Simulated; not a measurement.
# Si2C: a trial structure relaxed

Where does this trial cell of Si2C go when cell and atoms are let free?

Method: DFT PBE, scalar-relativistic, plane waves, PAW.

### Step 1. The starting structure

Symmetry: I-4m2, No. 119, tetragonal system. The conventional cell has a = 2.947 Å, b = 2.947 Å, c = 7.292 Å, α = 90.00°, β = 90.00°, γ = 90.00°. Si (site symmetry 2mm) has 2 C at 1.75 Å and 1 Si at 1.75 Å as nearest neighbours. C (site symmetry -4m2) has 4 Si at 1.75 Å as nearest neighbours.

Structure file:

```cif
data_structure
_symmetry_space_group_name_H-M 'P 1'
_symmetry_Int_Tables_number 1
_cell_length_a 4.1993
_cell_length_b 4.1993
_cell_length_c 4.1993
_cell_angle_alpha 138.922
_cell_angle_beta 138.922
_cell_angle_gamma 59.494
_cell_volume 31.66
loop_
_atom_site_label
_atom_site_type_symbol
_atom_site_fract_x
_atom_site_fract_y
_atom_site_fract_z
_atom_site_occupancy
Si1 Si 0.37990 0.37990 0.00000 1
Si2 Si 0.62010 0.62010 0.00000 1
C1 C 0.75000 0.25000 0.50000 1
```

The cell is invented: 3-, 4-connected net, elements by coordination (I-4m2, No. 119). Lengths come from tabulated atomic sizes and are only a guess.

### Step 2. Probe: one point on a coarse mesh

Contents of input.yaml:

```yaml
crystal:
  lattice:
    - [-1.4733013, 1.4733013, 3.64593877]
    - [1.4733013, -1.4733013, 3.64593877]
    - [1.4733013, 1.4733013, -3.64593877]
  atoms:
    - { symbol: Si, position: [0.37989923, 0.37989923, 0.0] }
    - { symbol: Si, position: [0.62010077, 0.62010077, 0.0] }
    - { symbol: C, position: [0.75, 0.25, 0.5] }
basis:
  ecutwfc: 420
kpoints:
  mp_grid: { grid: [8, 8, 8] }
hamiltonian:
  xc: pbe
scf:
  occupations: { method: gaussian, width: 0.1 }
  lower_state_search: "off"
output:
  forces: true
  stress: true
  eigenvalues: true
```

Command:

```
> dft run input.yaml --threads 1 --pin off --max-ram 2560MiB --backend cpu --events-out ev --progress --plain --runs-dir out
```

Log, shortened:

```text
Warning: RAYON_NUM_THREADS=1 ignored (pool sized by the plan → 1); use --threads N
[...]
Pseudopotentials: kind: paw
Pseudopotential: Si, paw, valence charge 4, recommended cutoff 420 eV (normal), Si.paw
Pseudopotential: C, paw, valence charge 4, recommended cutoff 420 eV (normal), C.paw
Functional definition: PBE
[...]
Crystal: 3 atoms, lattice volume = 31.656 Å³
Basis set: ecut = 420 eV, 585 PW (Γ), FFT grids on a1+a3, a2+a3, a3, exchange–correlation on 40×40×60 points (8 copies of the dense FFT grid, shifted against one another)
Bands: 10, of which v1, the nominal top of the filled ones, is band 6 counted from 1 (5 counted from 0)
Symmetry: 8 space group operations
Space group: I-4m2 (ITA 119), of the structure as read, at distance tolerance 3.2e-5 Å
k-points: 59 of 512 (time reversal used)
[...]
SCF iter   1: F=—  HF=-1517.074432 eV  |F-HF|=—  |Δ(HF+E_count)|=         —  Δρ=7.07e-3  dr2=1.34e-2  ethr=1.77e-3  ⟨swp⟩=5.2  Hψ=4376  notcnv=0
[...]
SCF iter   6: F=-1517.071542 eV  HF=-1517.071542 eV  |F-HF|=1.51e-9  |Δ(HF+E_count)|=   6.87e-9  Δρ=7.68e-6  dr2=1.73e-8  ethr=8.33e-10  ⟨swp⟩=6.0  Hψ=3131  notcnv=0
[...]
SCF converged after 6 iterations
Free energy (F): -1517.071542 eV
[...]
E sigma→0 (E₀):  -1517.068885 eV
Entropy (-TS):   -0.005313 eV (-1.771 meV/atom)
Fermi energy:    11.601695 eV
[...]
--- Forces (eV/Å), atoms counted from 1 ---
  atom   1  Si     0.00000000     0.00000000   -13.63837784
  atom   2  Si    -0.00000000    -0.00000000    13.63837784
  atom   3  C     -0.00000000     0.00000000     0.00000000
[...]
--- Stress (GPa, compression-positive) ---
       30.122039       0.000000      -0.000000
        0.000000      30.122039       0.000000
       -0.000000      -0.000000     220.526099
  P = ⅓ Tr σ = 93.5901 GPa (935.901 kbar)
--- Band table (eV; the first three rows and the last of 59) ---
  k-point 0: bands = ["-5.5802", "3.9103", "4.9154", "7.5977", "7.5977", "13.2587", "14.3877", "14.3877", "15.2989", "16.7500"]
[...]
```

Wall time 1.7 s (1 thread of Arm Neoverse V2, shared host); peak memory 0.29 GiB.

From the probe: pressure 93.6 GPa, largest force 13.64 eV/Å, gap on this mesh none (metal). A guess like this is first relaxed loosely on the coarse mesh.

### Step 3. Spin check on a coarse mesh

Edit input.yaml of step 2 so:

```diff
@@ -8,3 +8,3 @@
     - { symbol: Si, position: [0.62010077, 0.62010077, 0.0] }
-    - { symbol: C, position: [0.75, 0.25, 0.5] }
+    - { symbol: C, position: [0.75, 0.25, 0.5], spin: 1.0 }
 basis:
@@ -22 +22,4 @@
   eigenvalues: true
+  populations: true
+magnetization:
+  spin_polarized: true
```

Command:

```
> dft run input.yaml --threads 1 --pin off --max-ram 2560MiB --backend cpu --events-out ev --progress --plain --runs-dir out
```

Log, shortened:

```text
[...]
SCF converged after 14 iterations
Magnetization: -0.0000 μB (6.0000 up, 6.0000 down)
Absolute magnetization: 0.0000 μB (∫|ρ↑−ρ↓|, with the PAW one-centre terms)
Spin contamination: 0.0000 ħ² per cell (⟨S²⟩ above its minimum at these occupations)
Per-site moments (μB) at R_I (Å): [(-2.002848378031555e-7, 0.722501979503965), (-2.002848378303866e-7, 0.7225019795039652), (-4.516952575010464e-7, 0.722501979503965)]
Free energy (F): -1517.071542 eV
[...]
E sigma→0 (E₀):  -1517.068885 eV
Entropy (-TS):   -0.005313 eV (-1.771 meV/atom)
Fermi energy:    11.601677 eV
[...]
--- Forces (eV/Å), atoms counted from 1 ---
  atom   1  Si     0.00000000     0.00000000   -13.63846464
  atom   2  Si    -0.00000000     0.00000000    13.63846464
  atom   3  C     -0.00000000     0.00000000     0.00000000
[...]
--- Stress (GPa, compression-positive) ---
       30.121445       0.000000       0.000000
        0.000000      30.121445       0.000000
        0.000000       0.000000     220.526411
  P = ⅓ Tr σ = 93.5898 GPa (935.898 kbar)
--- Band table (eV; the first three rows and the last of 118) ---
  k-point 0 ↑: bands = ["-5.5803", "3.9103", "4.9154", "7.5976", "7.5976", "13.2586", "14.3877", "14.3877", "15.2989", "16.7499", "19.5762"]
[...]
--- Löwdin populations: 3 sites ---
  site symbol       q [e]    m [muB]
     0     Si      3.3878    -0.0000
     1     Si      3.3878    -0.0000
     2      C      5.0370    -0.0000
  spilling = 0.015616 (of n_electrons = 12.000000)
```

Run time: 7.8 s. Hardware: 1 thread of Arm Neoverse V2, shared host; peak memory 0.31 GiB.

Site by site:

```
atom  Löwdin electrons
 Si1              3.39
 Si2              3.39
  C3              5.04
```

The Löwdin counts miss 0.19 of the 12 electrons, which the atomic orbitals do not span, so they are no charges.

The same cell is solved with trial moments on C. The largest site moment that stays is 0.00 μB and the cell's total 0.00 μB. The workflow keeps spin only above 0.25 μB on a site, so the next run goes without spin.

### Step 4. Coarse relaxation

Edit input.yaml of step 3 so:

```diff
@@ -8,3 +8,3 @@
     - { symbol: Si, position: [0.62010077, 0.62010077, 0.0] }
-    - { symbol: C, position: [0.75, 0.25, 0.5], spin: 1.0 }
+    - { symbol: C, position: [0.75, 0.25, 0.5] }
 basis:
@@ -22,4 +22,6 @@
   eigenvalues: true
-  populations: true
-magnetization:
-  spin_polarized: true
+relax:
+  adjacent_minimum: "off"
+  f_tol: 0.04
+  max_steps: 70
+  cell: { stress_tol: 0.4 }
```

Command:

```
> dft run input.yaml --threads 1 --pin off --max-ram 2560MiB --backend cpu --events-out ev --progress --plain --runs-dir out
```

Log:

```text
Warning: RAYON_NUM_THREADS=1 ignored (pool sized by the plan → 1); use --threads N
basis.fft_grid_basis auto: the FFT boxes are laid along the combinations [[1, 0, 1], [0, 1, 1], [0, 0, 1]] of the cell's own vectors, 2.947, 2.947 and 4.199 Å long. The dense box has 20×20×30 points. Along the cell's own vectors, as sized, it would have 30×30×30, 2.25 times as many. Of the 8 symmetry operations that the crystal satisfies within crystal.symmetry.tolerance (time reversal apart; of a slab, those that keep its plane) the dense box along the cell's own vectors carries 8, and the one as laid loses 6 of those. basis.fft_grid_basis: typed keeps the cell's own vectors: state it where this run's energies or levels are differenced outside the engine with another run's, or held beside a run that keeps those vectors.
Engine: dft, aarch64-unknown-linux-gnu
[... 4 set-up lines as earlier in the session ...]
  parameter kappa = 0.804
  parameter beta = 0.06672455060314922
  exchange = pbe_x(kappa = kappa, mu = beta*pi^2/3)
  correlation = pbe_c(beta = beta)
Crystal: 3 atoms, lattice volume = 31.656 Å³
Basis set: ecut = 420 eV, 585 PW (Γ), FFT grids on a1+a3, a2+a3, a3, exchange–correlation on 40×40×60 points (8 copies of the dense FFT grid, shifted against one another)
Bands: 10, of which v1, the nominal top of the filled ones, is band 6 counted from 1 (5 counted from 0)
[... 2 set-up lines as earlier in the session ...]
k-points: 59 of 512 (time reversal used)
Non-local potential: Si, projectors of the file, l = 0: 2, l = 1: 2, l = 2: 2
Non-local potential: C, projectors of the file, l = 0: 2, l = 1: 2, l = 2: 1
PAW form: soft (Blöchl's): semilocal exchange-correlation on the pseudo side does not see the compensation charge
PAW one-centre angular grid: Si, 110 points (default); XC on 64 Gauss nodes
PAW one-centre angular grid: C, 110 points (default); XC on 64 Gauss nodes
Initial density: superposition of atomic densities (neutral atoms: chi_scale 0, normalization atom), corrected by the library's trained network
Initial wavefunctions: pseudopotential atomic-orbital guess
Functional: x = pbe(κ = 0.804, μ = 0.2195149727645171), c = pbe(β = 0.06672455060314922)
SCF iter   1: F=—  HF=-1517.074432 eV  |F-HF|=—  |Δ(HF+E_count)|=         —  Δρ=7.07e-3  dr2=1.34e-2  ethr=1.77e-3  ⟨swp⟩=5.2  Hψ=4376  notcnv=0
preconditioner: auto → Kerker (q_TF=auto, 2.321 Å⁻¹)  [metal: Δε(μ)=0.048 eV  Ē_g=12.085 eV  σ=0.100 eV  W_gap=0.27  n_scr=10 (ndim 8)  ℏωp=22.9 eV  f_vac=0.000  D(μ)=1.05/eV (n_scr^D=10)]
SCF iter   2: F=—  HF=-1517.072641 eV  |F-HF|=—  |Δ(HF+E_count)|=   1.79e-3  Δρ=4.13e-3  dr2=4.42e-3  ethr=1.12e-4  ⟨swp⟩=1.0  Hψ=1062  notcnv=0
SCF iter   3: F=—  HF=-1517.071600 eV  |F-HF|=—  |Δ(HF+E_count)|=   1.04e-3  Δρ=5.58e-4  dr2=1.23e-4  ethr=3.68e-5  ⟨swp⟩=2.1  Hψ=875  notcnv=0
SCF iter   4: F=—  HF=-1517.071582 eV  |F-HF|=—  |Δ(HF+E_count)|=   1.87e-5  Δρ=2.13e-4  dr2=1.10e-5  ethr=1.02e-6  ⟨swp⟩=2.0  Hψ=823  notcnv=0
SCF iter   5: F=—  HF=-1517.071542 eV  |F-HF|=—  |Δ(HF+E_count)|=   4.02e-5  Δρ=2.81e-5  dr2=1.89e-7  ethr=9.14e-8  ⟨swp⟩=2.4  Hψ=935  notcnv=0
SCF iter   6: F=-1517.071542 eV  HF=-1517.071542 eV  |F-HF|=1.50e-9  |Δ(HF+E_count)|=   6.97e-9  Δρ=7.68e-6  dr2=1.73e-8  ethr=8.33e-10  ⟨swp⟩=6.0  Hψ=3131  notcnv=0
SCF 1 converged in 6 iterations: F = -1517.071542 eV  dr2 = 1.73e-8
relax step   1: F+E_penalty+E_count = -1517.07154160 eV  Δ(F+E_penalty+E_count) = +0.000e0 eV  max|allowed force component| = 1.364e1 eV/Å  Δτ_max = 0.0000 Å  P = +93.590 GPa  Ω = 31.656 Å³  (6 SCF iters, dr2 threshold 1.00e-7 eV, accepted)
Crystal: 3 atoms, lattice volume = 33.870 Å³
Basis set: ecut = 420 eV, 633 PW (Γ), FFT grids on a1+a3, a2+a3, a3, exchange–correlation on 40×40×60 points (8 copies of the dense FFT grid, shifted against one another)
Initial density: handed on by an earlier stage of this run
Initial wavefunctions: those handed on with the density
iter 1 solved again at ethr=1.25e-3 eV; its pass at ethr=3.10e-3 eV (dr2=1.50e-1 eV) is discarded
SCF iter   1: F=—  HF=-1519.758497 eV  |F-HF|=—  |Δ(HF+E_count)|=         —  Δρ=1.93e-2  dr2=1.49e-1  ethr=1.25e-3  ⟨swp⟩=1.0  Hψ=4870  notcnv=0
preconditioner: auto → Kerker (q_TF=auto, 2.295 Å⁻¹)  [metal: Δε(μ)=0.058 eV  Ē_g=11.800 eV  σ=0.100 eV  W_gap=0.31  n_scr=10 (ndim 8)  ℏωp=22.1 eV  f_vac=0.000  D(μ)=0.72/eV (n_scr^D=2)]
SCF iter   2: F=—  HF=-1519.716612 eV  |F-HF|=—  |Δ(HF+E_count)|=   4.19e-2  Δρ=1.08e-2  dr2=5.02e-2  ethr=1.24e-3  ⟨swp⟩=1.0  Hψ=590  notcnv=0
SCF iter   3: F=—  HF=-1519.698272 eV  |F-HF|=—  |Δ(HF+E_count)|=   1.83e-2  Δρ=1.25e-3  dr2=5.11e-4  ethr=4.18e-4  ⟨swp⟩=2.3  Hψ=1076  notcnv=0
SCF iter   4: F=—  HF=-1519.698440 eV  |F-HF|=—  |Δ(HF+E_count)|=   1.69e-4  Δρ=4.08e-4  dr2=7.38e-5  ethr=4.26e-6  ⟨swp⟩=2.1  Hψ=1148  notcnv=0
SCF iter   5: F=—  HF=-1519.698482 eV  |F-HF|=—  |Δ(HF+E_count)|=   4.14e-5  Δρ=1.06e-4  dr2=5.07e-6  ethr=6.15e-7  ⟨swp⟩=2.7  Hψ=930  notcnv=0
SCF iter   6: F=—  HF=-1519.698483 eV  |F-HF|=—  |Δ(HF+E_count)|=   1.79e-6  Δρ=2.79e-5  dr2=4.55e-7  ethr=4.23e-8  ⟨swp⟩=2.6  Hψ=921  notcnv=0
SCF iter   7: F=-1519.698484 eV  HF=-1519.698484 eV  |F-HF|=1.32e-9  |Δ(HF+E_count)|=   1.24e-7  Δρ=4.59e-6  dr2=6.25e-9  ethr=2.50e-9  ⟨swp⟩=5.7  Hψ=3004  notcnv=0
SCF 2 converged in 7 iterations: F = -1519.698484 eV  dr2 = 6.25e-9
relax step   2: F+E_penalty+E_count = -1519.69848358 eV  Δ(F+E_penalty+E_count) = -2.627e0 eV  max|allowed force component| = 2.720e0 eV/Å  Δτ_max = 0.0592 Å  P = +54.792 GPa  Ω = 33.870 Å³  energy of the carried Pulay correction = -2.505e-3 eV  (7 SCF iters, dr2 threshold 3.00e-7 eV, accepted)
Crystal: 3 atoms, lattice volume = 36.015 Å³
Basis set: ecut = 420 eV, 705 PW (Γ), FFT grids on a1+a3, a2+a3, a3, exchange–correlation on 40×40×60 points (8 copies of the dense FFT grid, shifted against one another)
iter 1 solved again at ethr=8.48e-4 eV; its pass at ethr=3.10e-3 eV (dr2=1.02e-1 eV) is discarded
SCF iter   1: F=—  HF=-1520.710784 eV  |F-HF|=—  |Δ(HF+E_count)|=         —  Δρ=1.50e-2  dr2=1.02e-1  ethr=8.48e-4  ⟨swp⟩=1.0  Hψ=4893  notcnv=0
preconditioner: auto → Kerker (q_TF=auto, 2.272 Å⁻¹)  [metal: Δε(μ)=0.049 eV  Ē_g=11.400 eV  σ=0.100 eV  W_gap=0.27  n_scr=10 (ndim 8)  ℏωp=21.4 eV  f_vac=0.000  D(μ)=0.61/eV (n_scr^D=2)]
SCF iter   2: F=—  HF=-1520.682031 eV  |F-HF|=—  |Δ(HF+E_count)|=   2.88e-2  Δρ=6.55e-3  dr2=2.09e-2  ethr=8.48e-4  ⟨swp⟩=2.8  Hψ=982  notcnv=0
SCF iter   3: F=—  HF=-1520.674943 eV  |F-HF|=—  |Δ(HF+E_count)|=   7.09e-3  Δρ=1.60e-3  dr2=1.33e-3  ethr=1.75e-4  ⟨swp⟩=2.2  Hψ=931  notcnv=0
SCF iter   4: F=—  HF=-1520.674808 eV  |F-HF|=—  |Δ(HF+E_count)|=   1.35e-4  Δρ=4.11e-4  dr2=9.41e-5  ethr=1.11e-5  ⟨swp⟩=2.2  Hψ=886  notcnv=0
SCF iter   5: F=—  HF=-1520.674837 eV  |F-HF|=—  |Δ(HF+E_count)|=   2.85e-5  Δρ=6.88e-5  dr2=2.59e-6  ethr=7.84e-7  ⟨swp⟩=2.7  Hψ=926  notcnv=0
SCF iter   6: F=-1520.674838 eV  HF=-1520.674838 eV  |F-HF|=3.88e-8  |Δ(HF+E_count)|=   1.32e-6  Δρ=1.61e-5  dr2=9.78e-8  ethr=2.50e-9  ⟨swp⟩=6.8  Hψ=3425  notcnv=0
SCF 3 converged in 6 iterations: F = -1520.674838 eV  dr2 = 9.78e-8
relax step   3: F+E_penalty+E_count = -1520.67483817 eV  Δ(F+E_penalty+E_count) = -9.764e-1 eV  max|allowed force component| = 5.105e-1 eV/Å  Δτ_max = 0.0075 Å  P = +32.758 GPa  Ω = 36.015 Å³  energy of the carried Pulay correction = -4.777e-3 eV  (6 SCF iters, dr2 threshold 3.00e-7 eV, accepted)
[... 11 lines left out ...]
relax step   4: F+E_penalty+E_count = -1521.22655713 eV  Δ(F+E_penalty+E_count) = -5.517e-1 eV  max|allowed force component| = 1.007e-1 eV/Å  Δτ_max = 0.0067 Å  P = +15.687 GPa  Ω = 38.260 Å³  energy of the carried Pulay correction = -7.006e-3 eV  (6 SCF iters, dr2 threshold 3.00e-7 eV, accepted)
[... 11 lines left out ...]
relax step   5: F+E_penalty+E_count = -1521.45548019 eV  Δ(F+E_penalty+E_count) = -2.289e-1 eV  max|allowed force component| = 2.304e-1 eV/Å  Δτ_max = 0.0123 Å  P = +4.704 GPa  Ω = 39.923 Å³  energy of the carried Pulay correction = -8.569e-3 eV  (6 SCF iters, dr2 threshold 3.00e-7 eV, accepted)
[... 11 lines left out ...]
relax step   6: F+E_penalty+E_count = -1521.48249397 eV  Δ(F+E_penalty+E_count) = -2.701e-2 eV  max|allowed force component| = 2.659e-1 eV/Å  Δτ_max = 0.0076 Å  P = -0.122 GPa  Ω = 40.906 Å³  energy of the carried Pulay correction = -9.459e-3 eV  (6 SCF iters, dr2 threshold 3.00e-7 eV, accepted)
[... 9 lines left out ...]
relax step   7: F+E_penalty+E_count = -1521.48463817 eV  Δ(F+E_penalty+E_count) = -2.144e-3 eV  max|allowed force component| = 8.354e-3 eV/Å  Δτ_max = 0.0057 Å  P = -0.037 GPa  Ω = 40.847 Å³  energy of the carried Pulay correction = -9.406e-3 eV  (5 SCF iters, dr2 threshold 3.00e-7 eV, accepted)
[... 11 lines left out ...]
relax step   8: F+E_penalty+E_count = -1521.54066613 eV  Δ(F+E_penalty+E_count) = -5.603e-2 eV  max|allowed force component| = 2.592e-2 eV/Å  Δτ_max = 0.0000 Å  P = +1.166 GPa  Ω = 40.847 Å³  stress off target by 2.34e0 GPa  SCF on the basis re-selected at this cell (its energy is not comparable with the rows above)  (6 SCF iters)
[... 10 lines left out ...]
relax step   9: F+E_penalty+E_count = -1521.54198094 eV  Δ(F+E_penalty+E_count) = -1.315e-3 eV  max|allowed force component| = 3.519e-3 eV/Å  Δτ_max = 0.0005 Å  P = +0.075 GPa  Ω = 41.107 Å³  energy of the carried Pulay correction = -2.412e-4 eV  (5 SCF iters, dr2 threshold 3.00e-7 eV, accepted)
iter 1 solved again at ethr=1.28e-7 eV; its pass at ethr=3.10e-3 eV (dr2=1.54e-5 eV) is discarded
SCF iter   1: F=—  HF=-1521.542243 eV  |F-HF|=—  |Δ(HF+E_count)|=         —  Δρ=2.42e-5  dr2=6.86e-8  ethr=1.28e-7  ⟨swp⟩=3.1  Hψ=6041  notcnv=0
preconditioner: auto → Kerker (q_TF=auto, 2.222 Å⁻¹)  [metal: Δε(μ)=0.114 eV  Ē_g=10.513 eV  σ=0.100 eV  W_gap=0.49  n_scr=10 (ndim 8)  ℏωp=20.1 eV  f_vac=0.000  D(μ)=1.11/eV (n_scr^D=10)]
SCF iter   2: F=—  HF=-1521.542248 eV  |F-HF|=—  |Δ(HF+E_count)|=   5.54e-6  Δρ=1.26e-5  dr2=1.82e-8  ethr=5.72e-10  ⟨swp⟩=2.1  Hψ=903  notcnv=0
SCF iter   3: F=—  HF=-1521.542248 eV  |F-HF|=—  |Δ(HF+E_count)|=   4.04e-8  Δρ=2.31e-6  dr2=2.24e-9  ethr=1.52e-10  ⟨swp⟩=2.5  Hψ=948  notcnv=0
SCF iter   4: F=-1521.542248 eV  HF=-1521.542248 eV  |F-HF|=9.89e-11  |Δ(HF+E_count)|=   1.62e-9  Δρ=6.34e-7  dr2=2.05e-10  ethr=1.60e-11  ⟨swp⟩=4.2  Hψ=1991  notcnv=0
SCF 10 converged in 4 iterations: F = -1521.542248 eV  dr2 = 2.05e-10
relax step  10: F+E_penalty+E_count = -1521.54224834 eV  Δ(F+E_penalty+E_count) = -2.674e-4 eV  max|allowed force component| = 3.485e-3 eV/Å  Δτ_max = 0.0000 Å  P = +0.078 GPa  Ω = 41.107 Å³  stress off target by 9.08e-2 GPa  SCF on the basis re-selected at this cell (its energy is not comparable with the rows above)  (4 SCF iters)
basis re-selected at this cell: Δ(F+E_penalty+E_count) = -2.674e-4 eV, ΔP = +0.003 GPa vs the last step (what re-selecting the basis moved, of the pressure what is left beyond the Pulay correction that the steps carried, after the strain that the cell walked since its last selection, with what the two solves' SCF thresholds leave and, on support functions, any second-order correction that the steps lacked; it is no measure of the basis error at this ecutwfc). This SCF's stress stands 9.08e-2 GPa from its target on what of the cell is left free (relax.cell.stress_tol is 4.00e-1 GPa) and its largest allowed force component is 3.48e-3 eV/Å (relax.f_tol is 4.00e-2 eV/Å): within both
SCF converged after 4 iterations
Free energy (F): -1521.542248 eV
Harris-Foulkes:  -1521.542248 eV  (|F-HF|=9.89e-11)
Internal energy: -1521.536690 eV  (E = F + TS)
E sigma→0 (E₀):  -1521.539469 eV
Entropy (-TS):   -0.005558 eV (-1.853 meV/atom)
Fermi energy:    8.566178 eV
--- Per-component energies (eV) ---
  E_band       = 23.928802
  E_kinetic    = 173.528637
  E_local      = -181.057912  (includes V_loc(G=0)·N_el)
  E_nonlocal   = 77.529696
  E_hartree    = 59.951914
  E_xc         = -159.557351
  E_vxc        = -154.648717  (∫ρ·V_xc dr)
  E_paw        = -1124.510795  (= ΣΔE_a)
  E_vpaw       = -11.326845  (= ΣTr[D̂ρ^β])
  E_aug_tail   = 0.000019  (compensation charges beyond the density's cutoff)
  E_ewald      = -367.420898
  E_smearing   = -0.005558  (= −TS)
  E_closure    = 0.000000  (closes the sum)
  Σ components = -1521.542248   (vs F -1521.542248, Δ=0.00e0)
--- Forces (eV/Å), atoms counted from 1 ---
  atom   1  Si     0.00000000     0.00000000    -0.00348481
  atom   2  Si    -0.00000000     0.00000000     0.00348481
  atom   3  C     -0.00000000     0.00000000     0.00000000
  max |Σ_I F_I| component: 1.39e-17 eV/Å
--- Stress (GPa, compression-positive) ---
        0.090821       0.000000      -0.000000
        0.000000       0.090821       0.000000
       -0.000000       0.000000       0.052210
  P = ⅓ Tr σ = 0.0780 GPa (0.780 kbar)
--- Band table (eV; the first three rows and the last of 59) ---
  k-point 0: bands = ["-7.0489", "0.5619", "0.9725", "5.3488", "5.3488", "10.2676", "11.4422", "12.2404", "12.2404", "13.4604"]
  k-point 1: bands = ["-6.6645", "0.8685", "1.1804", "4.3554", "4.5029", "9.2846", "10.4119", "12.0208", "14.2556", "14.9030"]
  k-point 2: bands = ["-5.5748", "1.2581", "1.4957", "3.2529", "3.5500", "7.5919", "8.3351", "11.9633", "14.6556", "16.6933"]
  k-point 58: bands = ["-6.6013", "-2.5936", "5.2075", "5.2075", "6.1237", "8.2591", "12.0004", "12.8712", "14.2674", "14.2674"]
--- Relaxed structure (8 steps of the walk, 8 accepted, 2 SCFs on fresh bases) ---
  F+E_penalty+E_count = -1521.54224834 eV   max|allowed force component| = 3.485e-3 eV/Å   (the final SCF, on the basis selected at the relaxed cell)
  cell:  # Å, volume = 41.1067 Å³
    - [-1.514747462693189, 1.514747462693189, 4.478908426947605]
    - [1.514747462693189, -1.514747462693189, 4.478908426947605]
    - [1.514747462693189, 1.514747462693189, -4.478908426947605]
  atoms:
    - { symbol: Si, position: [0.3730238069992953, 0.3730238069992953, -1.415603378181704e-33] }
    - { symbol: Si, position: [0.6269761930007044, 0.6269761930007044, 1.3285411889925778e-33] }
    - { symbol: C, position: [0.7499999999999999, 0.25, 0.49999999999999994] }
```

It took 23 s on 1 thread of Arm Neoverse V2, shared host; peak memory 0.33 GiB.

Step by step:

```csv
step,E - E(step 1) (eV/cell),largest force component (eV/Å),pressure (GPa),volume (Å³)
1,0.0000,13.6384,93.59,31.66
2,-2.6269,2.7198,54.79,33.87
3,-3.6033,0.5105,32.76,36.01
4,-4.1550,0.1007,15.69,38.26
5,-4.3839,0.2304,4.70,39.92
6,-4.4110,0.2659,-0.12,40.91
7,-4.4131,0.0084,-0.04,40.85
8,-4.4691,0.0259,1.17,40.85
9,-4.4704,0.0035,0.08,41.11
10,-4.4707,0.0035,0.08,41.11
```

Step 1 is the start. Steps 8, 10 each repeat the geometry before them on a plane-wave basis chosen anew, so the energy can jump there without any move.

Lengths and angles in the start's conventional setting:

|  | before | after | change |
| --- | --- | --- | --- |
| a (Å) | 2.947 | 3.029 | +2.8 % |
| b (Å) | 2.947 | 3.029 | +2.8 % |
| c (Å) | 7.292 | 8.958 | +22.8 % |
| volume (Å³/atom) | 10.55 | 13.70 | +29.9 % |
| shortest distance (Å) | 1.752 | 1.873 | +6.9 % |
| space group (0.01 Å) | I-4m2 | I-4m2 | same |

Forces and stress were held to the start's 8 operations: a distortion of lower symmetry was not tested.

[end of part 1 of 2]
